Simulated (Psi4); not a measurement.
**MoO3 (molybdenum trioxide): TPSS/def2-QZVPP (density fitting, core potential, sweep point 6)**

What is the vertical ionisation energy of MoO3 (molybdenum trioxide) at TPSS/def2-QZVPP (density fitting, core potential, sweep point 6)? 

The calculation is run with Psi4 1.11.

### Step 1. The structure to begin with

The species is MoO3 (4 atoms), meant as a singlet with charge 0. SMILES: `[O]=[Mo](=[O])=[O]`. The coordinates come from a PBE0-D4/def2-TZVP relaxation.

Bond lengths: O1–Mo2 1.692 Å, Mo2–O3 1.692 Å, Mo2–O4 1.692 Å. Angles: O1–Mo2–O3 110.3°, O1–Mo2–O4 110.3°, O3–Mo2–O4 110.3°.

### Step 2. The energy at TPSS/def2-QZVPP (density fitting, core potential, sweep point 6)

Input file job.py:

```python
import psi4

psi4.set_memory(1600000000)
psi4.set_num_threads(1)
psi4.set_output_file('moo3.out', False)

mol = psi4.geometry("""
0 1
O     -1.82925489    -0.28308097     2.38577923
Mo    -0.26097118    -0.63589284    -0.37851214
O      2.84781727    -1.14819759     0.16780768
O     -0.65233346     1.95322092    -2.21362518
units au
symmetry c1
""")

options = {'basis': 'def2-QZVPP', 'puream': True, 'scf_type': 'df', 'dft_radial_points': 99, 'dft_spherical_points': 590}
psi4.set_options(options)

e_tot = psi4.energy("TPSS")
print(f'total energy {e_tot:.8f} hartree = {e_tot * 27.211386:.5f} eV')
```

Started as:

```
$ python job.py
```

moo3.out (excerpt; [...] marks lines left out):

```text
[...]
    !!!  WARNING: ECP capability is in beta. Please check occupations closely.  !!!
[...]
  Running in c1 symmetry.
[...]
  Nuclear repulsion =  141.662163929513753
[...]
  Multiplicity = 1
[...]
  Nalpha       = 19
  Nbeta        = 19
[...]
    Number of basis functions: 252
[...]
   @DF-RKS iter   1:  -292.54249177488066    6.31254e-01   8.10932e-03 ADIIS/DIIS
[...]
   @DF-RKS iter  12:  -294.12072148590045   -3.21813e-08   2.49281e-07 DIIS
[...]
    Orbital Energies [Eh]
    ---------------------
    Doubly Occupied:
       1A    -18.906564     2A    -18.906552     3A    -18.906548
       4A     -2.572553     5A     -1.612973     6A     -1.612962
       7A     -1.608275     8A     -0.870882     9A     -0.856097
      10A     -0.856083    11A     -0.395595    12A     -0.395589
      13A     -0.374621    14A     -0.374602    15A     -0.369715
      16A     -0.303923    17A     -0.285759    18A     -0.285759
      19A     -0.277500
[...]
  @DF-RKS Final Energy:  -294.12072148590045
   => Energetics <=
    Nuclear Repulsion Energy =            141.6621639295137527
    One-Electron Energy =                -709.0397376674413863
    Two-Electron Energy =                 306.8669993706200216
    DFT Exchange-Correlation Energy =     -33.6101471185928844
    Empirical Dispersion Energy =           0.0000000000000000
    VV10 Nonlocal Energy =                  0.0000000000000000
    Total Energy =                       -294.1207214859004466
[...]
 Multipole Moments:
 ------------------------------------------------------------------------------------
     Multipole            Electronic (a.u.)      Nuclear  (a.u.)        Total (a.u.)
 ------------------------------------------------------------------------------------
 L = 1.  Multiply by 2.5417464519 to convert [e a0] to [Debye]
 Dipole X            :         -5.1068236            4.4055885           -0.7012351
 Dipole Y            :        -10.7970937            9.3146936           -1.4824001
 Dipole Z            :         -6.5572089            5.6567727           -0.9004362
 Magnitude           :                                                    1.8708357
[...]
```

The script printed:

```text
total energy -294.12072149 hartree = -8003.43248 eV
```

Run time: 2.3 min. Hardware: 1 thread of Intel Xeon Platinum 8259CL at 2.50GHz (Skylake/Cascade Lake), shared host; peak memory 1.2 GiB.

### Step 3. The doublet cation at the same level

Input file calc.py:

```python
import psi4

psi4.set_memory(1600000000)
psi4.set_num_threads(1)
psi4.set_output_file('output.dat', False)

m = psi4.geometry("""
1 2
O     -1.82925489    -0.28308097     2.38577923
Mo    -0.26097118    -0.63589284    -0.37851214
O      2.84781727    -1.14819759     0.16780768
O     -0.65233346     1.95322092    -2.21362518
units bohr
symmetry c1
""")

psi4.set_options({
    'reference': 'uks',
    'puream': True,
    'scf_type': 'df',
    'dft_radial_points': 99,
    'dft_spherical_points': 590,
    'maxiter': 100,
})

e, wfn = psi4.energy('tpss/def2-QZVPP', return_wfn=True)
print(f'tpss/def2-QZVPP energy: {e:.10f} Eh')
```

Started as:

```
$ python calc.py
```

output.dat (excerpt; [...] marks lines left out):

```text
[...]
    !!!  WARNING: ECP capability is in beta. Please check occupations closely.  !!!
[...]
  Running in c1 symmetry.
[...]
  Nuclear repulsion =  141.662163929513753
[...]
  Multiplicity = 2
[...]
  Nalpha       = 19
  Nbeta        = 18
[...]
    Number of basis functions: 252
[...]
   @DF-UKS iter   1:  -292.41044452144320    7.63301e-01   7.11605e-03 DIIS/ADIIS
[...]
   @DF-UKS iter  18:  -293.71619704752106   -4.00208e-08   8.12121e-07 DIIS
[...]
   @S^2 Observed:                7.710818672E-01
[...]
    Orbital Energies [Eh]
    ---------------------
    Alpha Occupied:
       1A    -19.215817     2A    -19.215783     3A    -19.215772
       4A     -2.849623     5A     -1.891263     6A     -1.891257
       7A     -1.881812     8A     -1.168396     9A     -1.153254
      10A     -1.153228    11A     -0.685058    12A     -0.685041
      13A     -0.650691    14A     -0.650683    15A     -0.645571
      16A     -0.590143    17A     -0.582947    18A     -0.576237
      19A     -0.576228
    Alpha Virtual:
      20A     -0.437933    21A     -0.383830    22A     -0.383822
      23A     -0.279919    24A     -0.279912    25A     -0.246614
[...]
  @DF-UKS Final Energy:  -293.71619704752106
   => Energetics <=
    Nuclear Repulsion Energy =            141.6621639295137527
    One-Electron Energy =                -698.2557917558268628
    Two-Electron Energy =                 296.1202856072745817
    DFT Exchange-Correlation Energy =     -33.2428548284825709
    Empirical Dispersion Energy =           0.0000000000000000
    VV10 Nonlocal Energy =                  0.0000000000000000
    Total Energy =                       -293.7161970475210637
[...]
 Multipole Moments:
 ------------------------------------------------------------------------------------
     Multipole            Electronic (a.u.)      Nuclear  (a.u.)        Total (a.u.)
 ------------------------------------------------------------------------------------
 L = 1.  Multiply by 2.5417464519 to convert [e a0] to [Debye]
 Dipole X            :         -4.9452074            4.4055885           -0.5396188
 Dipole Y            :        -10.4562544            9.3146936           -1.1415608
 Dipole Z            :         -6.3496719            5.6567727           -0.6928992
 Magnitude           :                                                    1.4402982
[...]
```

The script printed:

```text
tpss/def2-QZVPP energy: -293.7161970475 Eh
```

It took 4.2 min on 1 thread of Intel Xeon Platinum 8259CL at 2.50GHz (Skylake/Cascade Lake), shared host; peak memory 1.2 GiB.

### Step 4. Summary of results

At TPSS/def2-QZVPP (density fitting, core potential, sweep point 6):

| quantity | value |
| --- | --- |
| singlet MoO3: total energy | -294.12072 Eh |
| singlet MoO3: dipole moment | 4.76 D |
| singlet MoO3: HOMO energy | -7.55 eV |
| singlet MoO3: LUMO energy | -5.25 eV |
| singlet MoO3: HOMO–LUMO gap | 2.30 eV |
| doublet cation: total energy | -293.71620 Eh |
| doublet cation: HOMO energy (highest over α and β) | -14.97 eV |
| doublet cation: LUMO energy (lowest over α and β) | -14.49 eV |
| doublet cation: ⟨S²⟩ | 0.771 |
| vertical ionisation energy (to the doublet cation) | 11.008 eV |

**Reading.** The vertical ionisation energy comes to 11.01 eV (254 kcal/mol). −ε(HOMO) before ionisation, 7.55 eV, is 3.46 eV below this ionisation energy.
